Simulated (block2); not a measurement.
# InHF (SMILES [F][InH]): a chain of runs, part 2 of 4

block2 0.5.4. The steps go on from the part before.

**3. The energy at DMRG/STO-6G (start occupation bias 0.3) (run 2)**

Contents of job.py:

```python
import numpy as np
from pyscf import gto, lo, scf
from pyblock2._pyscf.ao2mo import integrals as itg
from pyblock2.driver.core import DMRGDriver, SymmetryTypes

geom = """
F      1.088400     0.989500     0.694300
In    -0.522500     0.355100    -0.244800
H     -0.576900    -1.409400    -0.462800
"""
mol = gto.M(
    atom=geom,
    basis="sto-6g",
    spin=1,
    verbose=3,
    max_memory=2000,
)
print("nao                      = %d" % (mol.nao))
mf = scf.ROHF(mol)
mf.conv_tol = 1e-10
mf.max_cycle = 200
mf.kernel()
if not mf.converged:
    mf = mf.newton().run(mf.mo_coeff, mf.mo_occ)
print("SCF energy               = %.10f" % (mf.e_tot))
# localise doubly occupied and virtual orbitals apart
mo = mf.mo_coeff.copy()
for a, b in ((19, 29), (30, 33)):
    if b - a > 1:
        mo[:, a:b] = lo.Boys(mol, mo[:, a:b]).kernel()
mf.mo_coeff = mo
ncas, n_elec, spin, ecore, h1e, g2e, orb_sym = itg.get_rhf_integrals(mf, ncore=19, ncas=14, pg_symm=False, g2e_symm=1)
dmrg = DMRGDriver(scratch="./tmp", symm_type=SymmetryTypes.SU2, stack_mem=1500 << 20, n_threads=1)
# orbital ordering
idx = dmrg.orbital_reordering(h1e, g2e, method="fiedler")
print("orbital order:", idx.tolist())
h1e = h1e[np.ix_(idx, idx)]
g2e = g2e[np.ix_(idx, idx, idx, idx)]
orb_sym = np.array(orb_sym)[idx]
dmrg.initialize_system(n_sites=ncas, n_elec=n_elec, spin=spin, orb_sym=orb_sym)
mpo = dmrg.get_qc_mpo(h1e=h1e, g2e=g2e, ecore=ecore, iprint=0)
occs = np.array([1.7] * 10 + [1.0] * 1 + [0.3] * 3)[idx]
psi = dmrg.get_random_mps(tag="GS", bond_dim=5, nroots=1, occs=occs)
bond_dims = [5] * 3 + [10] * 4
noises = [0.0001] * 3 + [1e-05] * 4 + [0]
thrds = [1e-07] * 7
e = dmrg.dmrg(mpo, psi, n_sweeps=13, tol=1e-06, bond_dims=bond_dims, noises=noises, thrds=thrds, iprint=2)
ms, dws, es = dmrg.get_dmrg_results()
print("DW                       = %.3e" % (dws[-1]))
print("final energy             = %.10f" % (e))
dm1 = dmrg.get_1pdm(psi)
print("NOONs                    =", np.round(np.linalg.eigvalsh(dm1)[::-1], 5).tolist())
c_act = mf.mo_coeff[:, 19:33][:, idx]
dm_ao = c_act @ dm1 @ c_act.T + 2 * mf.mo_coeff[:, :19] @ mf.mo_coeff[:, :19].T
print("dipole moment (debye)    =", np.round(scf.hf.dip_moment(mol, dm_ao, verbose=0), 4).tolist())
print(f"max block entropy        = {max(dmrg.get_bipartite_entanglement(psi)):.4f}")
csf, coef = dmrg.get_csf_coefficients(psi, cutoff=0.05, iprint=1)
print("c0^2                     = %.4f" % (np.max(np.abs(coef)) ** 2))
```

Launch:

```bash
$ python job.py
```

Output:

```text
nao                      = 33
converged SCF energy = -5812.14097800015
SCF energy               = -5812.1409780002
orbital order: [4, 2, 5, 1, 3, 13, 6, 10, 11, 12, 7, 8, 9, 0]
Environment initialization | Nsites =    14 | Center =     0
 INIT-R <-- Site =   11 ..  Bmem =   200 B Rmem =   112 B T = 0.00
 INIT-R <-- Site =   10 ..  Bmem = 3.55 KB Rmem =   856 B T = 0.00
 INIT-R <-- Site =    9 ..  Bmem = 11.9 KB Rmem = 1.19 KB T = 0.00
 INIT-R <-- Site =    8 ..  Bmem = 15.9 KB Rmem = 3.27 KB T = 0.00
 INIT-R <-- Site =    7 ..  Bmem = 40.2 KB Rmem = 6.89 KB T = 0.00
 INIT-R <-- Site =    6 ..  Bmem = 96.5 KB Rmem = 6.82 KB T = 0.00
 INIT-R <-- Site =    5 ..  Bmem = 92.9 KB Rmem = 5.99 KB T = 0.01
 INIT-R <-- Site =    4 ..  Bmem = 48.6 KB Rmem = 8.04 KB T = 0.00
 INIT-R <-- Site =    3 ..  Bmem = 61.2 KB Rmem = 5.19 KB T = 0.00
 INIT-R <-- Site =    2 ..  Bmem = 41.6 KB Rmem = 4.45 KB T = 0.00
 INIT-R <-- Site =    1 ..  Bmem = 34.1 KB Rmem = 3.66 KB T = 0.00
 INIT-R <-- Site =    0 ..  Bmem = 25.8 KB Rmem = 2.15 KB T = 0.00
Time init sweep =        0.036 | MaxBmem = 96.5 KB | MaxRmem = 6.82 KB
 | Tread = 0.000 | Twrite = 0.001 | Tfpread = 0.000 | Tfpwrite = 0.000 | data = 48.6 KB | cpsd = 38.4 KB | Tasync = 0.000

Sweep =    0 | Direction =  forward | Bond dimension =    5 | Noise =  1.00e-04 | Dav threshold =  1.00e-07
 --> Site =    0-   1 .. Mmps =    2 Ndav =   5 E =  -5811.4957049543 Error = 0.00e+00 FLOPS = 6.69e+06 Tdav = 0.00 T = 0.00
 --> Site =    1-   2 .. Mmps =    3 Ndav =   5 E =  -5811.5026640073 Error = 0.00e+00 FLOPS = 2.54e+07 Tdav = 0.00 T = 0.00
 --> Site =    2-   3 .. Mmps =    5 Ndav =   4 E =  -5811.5858058412 Error = 0.00e+00 FLOPS = 3.86e+07 Tdav = 0.00 T = 0.01
 --> Site =    3-   4 .. Mmps =    5 Ndav =   4 E =  -5811.6509378726 Error = 5.14e-06 FLOPS = 1.13e+08 Tdav = 0.00 T = 0.01
 --> Site =    4-   5 .. Mmps =    5 Ndav =   6 E =  -5811.6529294749 Error = 8.12e-05 FLOPS = 2.44e+08 Tdav = 0.00 T = 0.01
 --> Site =    5-   6 .. Mmps =    5 Ndav =   6 E =  -5811.7552432232 Error = 1.19e-04 FLOPS = 1.84e+08 Tdav = 0.00 T = 0.01
 --> Site =    6-   7 .. Mmps =    5 Ndav =   9 E =  -5811.7726656053 Error = 3.47e-03 FLOPS = 1.89e+08 Tdav = 0.00 T = 0.03
 --> Site =    7-   8 .. Mmps =    5 Ndav =  14 E =  -5811.9547912195 Error = 3.04e-04 FLOPS = 2.72e+08 Tdav = 0.00 T = 0.03
 --> Site =    8-   9 .. Mmps =    5 Ndav =   8 E =  -5812.1592606202 Error = 1.06e-03 FLOPS = 2.10e+08 Tdav = 0.00 T = 0.01
 --> Site =    9-  10 .. Mmps =    5 Ndav =   7 E =  -5812.1711808766 Error = 2.38e-04 FLOPS = 1.47e+08 Tdav = 0.00 T = 0.01
 --> Site =   10-  11 .. Mmps =    5 Ndav =   6 E =  -5812.1726637199 Error = 1.09e-05 FLOPS = 1.19e+08 Tdav = 0.00 T = 0.01
 --> Site =   11-  12 .. Mmps =    5 Ndav =   5 E =  -5812.1729096768 Error = 6.63e-08 FLOPS = 6.78e+07 Tdav = 0.00 T = 0.00
 --> Site =   12-  13 .. Mmps =    5 Ndav =   5 E =  -5812.1734095815 Error = 1.14e-08 FLOPS = 1.72e+07 Tdav = 0.00 T = 0.00
Time elapsed =      0.127 | E =   -5812.1734095815 | DW = 3.46882e-03
Time sweep =        0.127 | 2.44 MFLOP/SWP
 | Dmem = 9.80 KB (10%) | Imem = 26.4 KB (97%) | Hmem = 175 KB | Wmem = 536 B | Pmem = 3.63 KB
 | Tread = 0.001 | Twrite = 0.002 | Tfpread = 0.000 | Tfpwrite = 0.000 | Tmporead = 0.000
 | data = 47.4 KB | cpsd = 35.4 KB | Tasync = 0.000
 | Trot = 0.002 | Tctr = 0.000 | Tint = 0.000 | Tmid = 0.000 | Tdctr = 0.001 | Tdiag = 0.002 | Tinfo = 0.008
 | Teff = 0.072 | Tprt = 0.004 | Teig = 0.012 | Tblk = 0.113 | Tmve = 0.014 | Tdm = 0.000 | Tsplt = 0.000 | Tsvd = 0.000 | Torth = 0.000

[... 3 lines left out ...]
 <-- Site =   10-  11 .. Mmps =    5 Ndav =   3 E =  -5812.1734410196 Error = 8.42e-09 FLOPS = 1.05e+08 Tdav = 0.00 T = 0.00
[... 3 lines left out ...]
 <-- Site =    6-   7 .. Mmps =    5 Ndav =   5 E =  -5812.1787837006 Error = 1.21e-03 FLOPS = 1.43e+08 Tdav = 0.00 T = 0.02
[... 3 lines left out ...]
 <-- Site =    2-   3 .. Mmps =    5 Ndav =   2 E =  -5812.1780212455 Error = 1.38e-08 FLOPS = 5.15e+07 Tdav = 0.00 T = 0.01
[... 12 lines left out ...]
 --> Site =    1-   2 .. Mmps =    5 Ndav =   2 E =  -5812.1780399417 Error = 5.23e-06 FLOPS = 4.46e+07 Tdav = 0.00 T = 0.01
[... 3 lines left out ...]
 --> Site =    5-   6 .. Mmps =    5 Ndav =   4 E =  -5812.1781553359 Error = 1.84e-04 FLOPS = 1.70e+08 Tdav = 0.00 T = 0.01
[... 3 lines left out ...]
 --> Site =    9-  10 .. Mmps =    5 Ndav =   8 E =  -5812.1795062401 Error = 1.55e-03 FLOPS = 2.53e+08 Tdav = 0.00 T = 0.01
[... 12 lines left out ...]
 <-- Site =   12-  13 .. Mmps =    3 Ndav =   1 E =  -5812.1777878617 Error = 0.00e+00 FLOPS = 8.22e+06 Tdav = 0.00 T = 0.00
[... 3 lines left out ...]
 <-- Site =    8-   9 .. Mmps =   10 Ndav =   7 E =  -5812.1864493157 Error = 6.40e-04 FLOPS = 4.11e+08 Tdav = 0.00 T = 0.01
[... 3 lines left out ...]
 <-- Site =    4-   5 .. Mmps =   10 Ndav =   3 E =  -5812.1875635088 Error = 2.41e-07 FLOPS = 2.64e+08 Tdav = 0.00 T = 0.01
[... 3 lines left out ...]
 <-- Site =    0-   1 .. Mmps =   10 Ndav =   1 E =  -5812.1876569863 Error = 1.52e-11 FLOPS = 3.23e+07 Tdav = 0.00 T = 0.00
[... 12 lines left out ...]
 --> Site =    3-   4 .. Mmps =   10 Ndav =   2 E =  -5812.1876573396 Error = 3.03e-07 FLOPS = 4.86e+08 Tdav = 0.00 T = 0.01
[... 3 lines left out ...]
 --> Site =    7-   8 .. Mmps =   10 Ndav =   5 E =  -5812.1878838366 Error = 4.03e-05 FLOPS = 6.49e+08 Tdav = 0.00 T = 0.04
[... 3 lines left out ...]
 --> Site =   11-  12 .. Mmps =   10 Ndav =   5 E =  -5812.1936647595 Error = 3.36e-08 FLOPS = 1.93e+08 Tdav = 0.00 T = 0.01
[... 12 lines left out ...]
 <-- Site =   10-  11 .. Mmps =   10 Ndav =   4 E =  -5812.1936767656 Error = 1.15e-06 FLOPS = 4.06e+08 Tdav = 0.00 T = 0.01
[... 3 lines left out ...]
 <-- Site =    6-   7 .. Mmps =   10 Ndav =   4 E =  -5812.1944042634 Error = 1.33e-04 FLOPS = 6.90e+08 Tdav = 0.00 T = 0.04
[... 3 lines left out ...]
 <-- Site =    2-   3 .. Mmps =   10 Ndav =   1 E =  -5812.1942621909 Error = 9.11e-10 FLOPS = 2.72e+08 Tdav = 0.00 T = 0.01
[... 12 lines left out ...]
 --> Site =    1-   2 .. Mmps =    9 Ndav =   2 E =  -5812.1942622245 Error = 0.00e+00 FLOPS = 1.60e+08 Tdav = 0.00 T = 0.01
[... 3 lines left out ...]
 --> Site =    5-   6 .. Mmps =   10 Ndav =   3 E =  -5812.1942940938 Error = 3.07e-05 FLOPS = 5.93e+08 Tdav = 0.00 T = 0.02
[... 3 lines left out ...]
 --> Site =    9-  10 .. Mmps =   10 Ndav =   6 E =  -5812.1946634067 Error = 2.53e-04 FLOPS = 7.41e+08 Tdav = 0.00 T = 0.01
[... 12 lines left out ...]
 <-- Site =   12-  13 .. Mmps =    3 Ndav =   1 E =  -5812.1942295692 Error = 0.00e+00 FLOPS = 2.53e+07 Tdav = 0.00 T = 0.00
[... 3 lines left out ...]
 <-- Site =    8-   9 .. Mmps =   10 Ndav =   7 E =  -5812.1970816865 Error = 2.40e-03 FLOPS = 8.35e+08 Tdav = 0.00 T = 0.01
[... 3 lines left out ...]
 <-- Site =    4-   5 .. Mmps =   10 Ndav =   2 E =  -5812.1944514181 Error = 5.38e-07 FLOPS = 4.56e+08 Tdav = 0.00 T = 0.02
[... 3 lines left out ...]
 <-- Site =    0-   1 .. Mmps =    5 Ndav =   1 E =  -5812.1944504047 Error = 1.42e-21 FLOPS = 2.71e+07 Tdav = 0.00 T = 0.00
[... 12 lines left out ...]
 --> Site =    3-   4 .. Mmps =    9 Ndav =   1 E =  -5812.1944504047 Error = 8.35e-22 FLOPS = 3.80e+08 Tdav = 0.00 T = 0.01
[... 3 lines left out ...]
 --> Site =    7-   8 .. Mmps =   10 Ndav =   4 E =  -5812.1944960121 Error = 5.00e-05 FLOPS = 5.51e+08 Tdav = 0.00 T = 0.04
[... 2 lines left out ...]
 --> Site =   10-  11 .. Mmps =   10 Ndav =   5 E =  -5812.1942416865 Error = 1.08e-06 FLOPS = 4.27e+08 Tdav = 0.00 T = 0.01
 --> Site =   11-  12 .. Mmps =   10 Ndav =   2 E =  -5812.1942391074 Error = 2.58e-19 FLOPS = 1.54e+08 Tdav = 0.00 T = 0.01
 --> Site =   12-  13 .. Mmps =    7 Ndav =   1 E =  -5812.1942391074 Error = 1.93e-20 FLOPS = 1.22e+07 Tdav = 0.00 T = 0.00
[... 9 lines left out ...]
 <-- Site =   12-  13 .. Mmps =    3 Ndav =   1 E =  -5812.1942391074 Error = 0.00e+00 FLOPS = 2.47e+07 Tdav = 0.00 T = 0.00
 <-- Site =   11-  12 .. Mmps =    8 Ndav =   1 E =  -5812.1942391074 Error = 0.00e+00 FLOPS = 1.08e+08 Tdav = 0.00 T = 0.01
 <-- Site =   10-  11 .. Mmps =   10 Ndav =   3 E =  -5812.1942417691 Error = 1.09e-06 FLOPS = 3.66e+08 Tdav = 0.00 T = 0.01
 <-- Site =    9-  10 .. Mmps =   10 Ndav =   7 E =  -5812.1947373762 Error = 2.54e-04 FLOPS = 7.55e+08 Tdav = 0.00 T = 0.01
 <-- Site =    8-   9 .. Mmps =   10 Ndav =   7 E =  -5812.1971426138 Error = 2.44e-03 FLOPS = 8.27e+08 Tdav = 0.00 T = 0.02
 <-- Site =    7-   8 .. Mmps =   10 Ndav =   4 E =  -5812.1945042855 Error = 5.07e-05 FLOPS = 5.46e+08 Tdav = 0.00 T = 0.04
 <-- Site =    6-   7 .. Mmps =   10 Ndav =   4 E =  -5812.1946111526 Error = 1.33e-04 FLOPS = 7.01e+08 Tdav = 0.00 T = 0.04
 <-- Site =    5-   6 .. Mmps =   10 Ndav =   3 E =  -5812.1944918747 Error = 2.84e-05 FLOPS = 6.07e+08 Tdav = 0.00 T = 0.02
 <-- Site =    4-   5 .. Mmps =   10 Ndav =   2 E =  -5812.1944604578 Error = 5.38e-07 FLOPS = 4.34e+08 Tdav = 0.00 T = 0.01
 <-- Site =    3-   4 .. Mmps =   10 Ndav =   1 E =  -5812.1944594467 Error = 3.30e-20 FLOPS = 3.78e+08 Tdav = 0.00 T = 0.01
 <-- Site =    2-   3 .. Mmps =   10 Ndav =   1 E =  -5812.1944594467 Error = 1.35e-19 FLOPS = 2.64e+08 Tdav = 0.00 T = 0.01
 <-- Site =    1-   2 .. Mmps =    9 Ndav =   1 E =  -5812.1944594467 Error = 3.79e-21 FLOPS = 1.33e+08 Tdav = 0.00 T = 0.01
 <-- Site =    0-   1 .. Mmps =    5 Ndav =   1 E =  -5812.1944594467 Error = 2.88e-22 FLOPS = 2.75e+07 Tdav = 0.00 T = 0.00
Time elapsed =      1.649 | E =   -5812.1971426138 | DE = -2.71e-06 | DW = 2.44372e-03
Time sweep =        0.181 | 6.90 MFLOP/SWP
 | Dmem = 28.1 KB (10%) | Imem = 40.6 KB (97%) | Hmem = 638 KB | Wmem = 1.53 KB | Pmem = 0 B
 | Tread = 0.001 | Twrite = 0.002 | Tfpread = 0.000 | Tfpwrite = 0.000 | Tmporead = 0.000
 | data = 165 KB | cpsd = 133 KB | Tasync = 0.000
 | Trot = 0.003 | Tctr = 0.000 | Tint = 0.000 | Tmid = 0.000 | Tdctr = 0.001 | Tdiag = 0.003 | Tinfo = 0.005
 | Teff = 0.130 | Tprt = 0.000 | Teig = 0.011 | Tblk = 0.168 | Tmve = 0.012 | Tdm = 0.000 | Tsplt = 0.001 | Tsvd = 0.000 | Torth = 0.000

Sweep =   10 | Direction =  forward | Bond dimension =   10 | Noise =  0.00e+00 | Dav threshold =  1.00e-07
 --> Site =    0-   1 .. Mmps =    4 Ndav =   1 E =  -5812.1944594467 Error = 0.00e+00 FLOPS = 2.86e+07 Tdav = 0.00 T = 0.00
 --> Site =    1-   2 .. Mmps =    8 Ndav =   1 E =  -5812.1944594467 Error = 2.46e-21 FLOPS = 1.45e+08 Tdav = 0.00 T = 0.01
 --> Site =    2-   3 .. Mmps =   10 Ndav =   1 E =  -5812.1944594467 Error = 1.43e-21 FLOPS = 2.46e+08 Tdav = 0.00 T = 0.01
 --> Site =    3-   4 .. Mmps =    9 Ndav =   1 E =  -5812.1944594467 Error = 9.92e-21 FLOPS = 3.57e+08 Tdav = 0.00 T = 0.01
 --> Site =    4-   5 .. Mmps =   10 Ndav =   2 E =  -5812.1944604737 Error = 5.29e-07 FLOPS = 4.30e+08 Tdav = 0.00 T = 0.01
 --> Site =    5-   6 .. Mmps =   10 Ndav =   3 E =  -5812.1944918787 Error = 2.85e-05 FLOPS = 6.01e+08 Tdav = 0.00 T = 0.02
 --> Site =    6-   7 .. Mmps =   10 Ndav =   4 E =  -5812.1946111471 Error = 1.33e-04 FLOPS = 6.98e+08 Tdav = 0.00 T = 0.04
 --> Site =    7-   8 .. Mmps =   10 Ndav =   4 E =  -5812.1945049635 Error = 4.99e-05 FLOPS = 5.50e+08 Tdav = 0.00 T = 0.04
 --> Site =    8-   9 .. Mmps =   10 Ndav =   6 E =  -5812.1971480971 Error = 2.45e-03 FLOPS = 8.15e+08 Tdav = 0.00 T = 0.02
 --> Site =    9-  10 .. Mmps =   10 Ndav =   7 E =  -5812.1947362917 Error = 2.54e-04 FLOPS = 7.28e+08 Tdav = 0.00 T = 0.01
 --> Site =   10-  11 .. Mmps =   10 Ndav =   5 E =  -5812.1942399513 Error = 1.09e-06 FLOPS = 4.15e+08 Tdav = 0.00 T = 0.01
 --> Site =   11-  12 .. Mmps =   10 Ndav =   2 E =  -5812.1942373317 Error = 7.62e-19 FLOPS = 1.51e+08 Tdav = 0.00 T = 0.01
 --> Site =   12-  13 .. Mmps =    5 Ndav =   1 E =  -5812.1942373317 Error = 1.35e-20 FLOPS = 2.58e+07 Tdav = 0.00 T = 0.00
Time elapsed =      1.838 | E =   -5812.1971480971 | DE = -5.48e-06 | DW = 2.44913e-03
Time sweep =        0.189 | 6.71 MFLOP/SWP
 | Dmem = 28.1 KB (10%) | Imem = 40.6 KB (97%) | Hmem = 638 KB | Wmem = 1.53 KB | Pmem = 0 B
 | Tread = 0.001 | Twrite = 0.002 | Tfpread = 0.000 | Tfpwrite = 0.000 | Tmporead = 0.000
 | data = 164 KB | cpsd = 131 KB | Tasync = 0.000
 | Trot = 0.003 | Tctr = 0.000 | Tint = 0.001 | Tmid = 0.000 | Tdctr = 0.002 | Tdiag = 0.003 | Tinfo = 0.013
 | Teff = 0.131 | Tprt = 0.000 | Teig = 0.011 | Tblk = 0.168 | Tmve = 0.020 | Tdm = 0.000 | Tsplt = 0.001 | Tsvd = 0.000 | Torth = 0.000

Sweep =   11 | Direction = backward | Bond dimension =   10 | Noise =  0.00e+00 | Dav threshold =  1.00e-07
 <-- Site =   12-  13 .. Mmps =    3 Ndav =   1 E =  -5812.1942373317 Error = 0.00e+00 FLOPS = 2.77e+07 Tdav = 0.00 T = 0.00
 <-- Site =   11-  12 .. Mmps =    8 Ndav =   1 E =  -5812.1942373317 Error = 0.00e+00 FLOPS = 1.10e+08 Tdav = 0.00 T = 0.01
 <-- Site =   10-  11 .. Mmps =   10 Ndav =   3 E =  -5812.1942400121 Error = 1.10e-06 FLOPS = 3.50e+08 Tdav = 0.00 T = 0.01
 <-- Site =    9-  10 .. Mmps =   10 Ndav =   7 E =  -5812.1947368191 Error = 2.55e-04 FLOPS = 7.46e+08 Tdav = 0.00 T = 0.01
 <-- Site =    8-   9 .. Mmps =   10 Ndav =   7 E =  -5812.1971482921 Error = 2.45e-03 FLOPS = 8.30e+08 Tdav = 0.00 T = 0.02
 <-- Site =    7-   8 .. Mmps =   10 Ndav =   4 E =  -5812.1945052856 Error = 5.06e-05 FLOPS = 5.37e+08 Tdav = 0.00 T = 0.04
 <-- Site =    6-   7 .. Mmps =   10 Ndav =   4 E =  -5812.1946117310 Error = 1.33e-04 FLOPS = 6.94e+08 Tdav = 0.00 T = 0.04
 <-- Site =    5-   6 .. Mmps =   10 Ndav =   3 E =  -5812.1944923689 Error = 2.84e-05 FLOPS = 6.08e+08 Tdav = 0.00 T = 0.02
 <-- Site =    4-   5 .. Mmps =   10 Ndav =   2 E =  -5812.1944609369 Error = 5.38e-07 FLOPS = 4.30e+08 Tdav = 0.00 T = 0.01
 <-- Site =    3-   4 .. Mmps =   10 Ndav =   1 E =  -5812.1944599256 Error = 1.66e-20 FLOPS = 3.72e+08 Tdav = 0.00 T = 0.01
 <-- Site =    2-   3 .. Mmps =   10 Ndav =   1 E =  -5812.1944599256 Error = 7.32e-20 FLOPS = 2.53e+08 Tdav = 0.00 T = 0.01
 <-- Site =    1-   2 .. Mmps =    8 Ndav =   1 E =  -5812.1944599256 Error = 6.66e-21 FLOPS = 1.44e+08 Tdav = 0.00 T = 0.01
 <-- Site =    0-   1 .. Mmps =    5 Ndav =   1 E =  -5812.1944599256 Error = 2.78e-23 FLOPS = 2.45e+07 Tdav = 0.00 T = 0.00
Time elapsed =      2.017 | E =   -5812.1971482921 | DE = -1.95e-07 | DW = 2.44910e-03
Time sweep =        0.179 | 6.90 MFLOP/SWP
 | Dmem = 28.1 KB (10%) | Imem = 40.6 KB (97%) | Hmem = 638 KB | Wmem = 1.53 KB | Pmem = 0 B
 | Tread = 0.001 | Twrite = 0.002 | Tfpread = 0.000 | Tfpwrite = 0.000 | Tmporead = 0.000
 | data = 164 KB | cpsd = 132 KB | Tasync = 0.000
 | Trot = 0.003 | Tctr = 0.000 | Tint = 0.000 | Tmid = 0.000 | Tdctr = 0.001 | Tdiag = 0.003 | Tinfo = 0.005
 | Teff = 0.130 | Tprt = 0.000 | Teig = 0.011 | Tblk = 0.167 | Tmve = 0.012 | Tdm = 0.000 | Tsplt = 0.001 | Tsvd = 0.000 | Torth = 0.000

DW                       = 2.449e-03
final energy             = -5812.1971482921
NOONs                    = [1.99998, 1.99997, 1.99997, 1.99987, 1.99976, 1.99904, 1.99566, 1.98162, 1.96632, 1.95295, 1.00245, 0.04476, 0.02941, 0.02823]
dipole moment (debye)    = [-1.08, 0.6742, -0.5121]
max block entropy        = 0.2883
DTRIE T =      0.001
Number of CSF =          8 (cutoff =      0.05)
Sum of weights of included CSF =    0.963567517530296

CSF          0 2222202-002222  =   -0.964234826734856
CSF          1 2222220-002222  =    0.100202721577574
CSF          2 2222202-020222  =    0.090089124284255
CSF          3 2222202-+022-2  =    0.062026114458481
CSF          4 2222202-+02-22  =    0.062020212845767
CSF          5 22222-02002222  =   -0.052846739670746
CSF          6 2222202-++-2-2  =   -0.050870456463955
CSF          7 2222202-++--22  =   -0.050869969580414
c0^2                     = 0.9297
```

Run time: 4.8 s. Hardware: 1 thread of Arm Neoverse V2, shared host; peak memory 0.26 GiB.

Runs 3 to 9 aren't shown in full; the table further down has their settings and results.

[end of part 2 of 4]
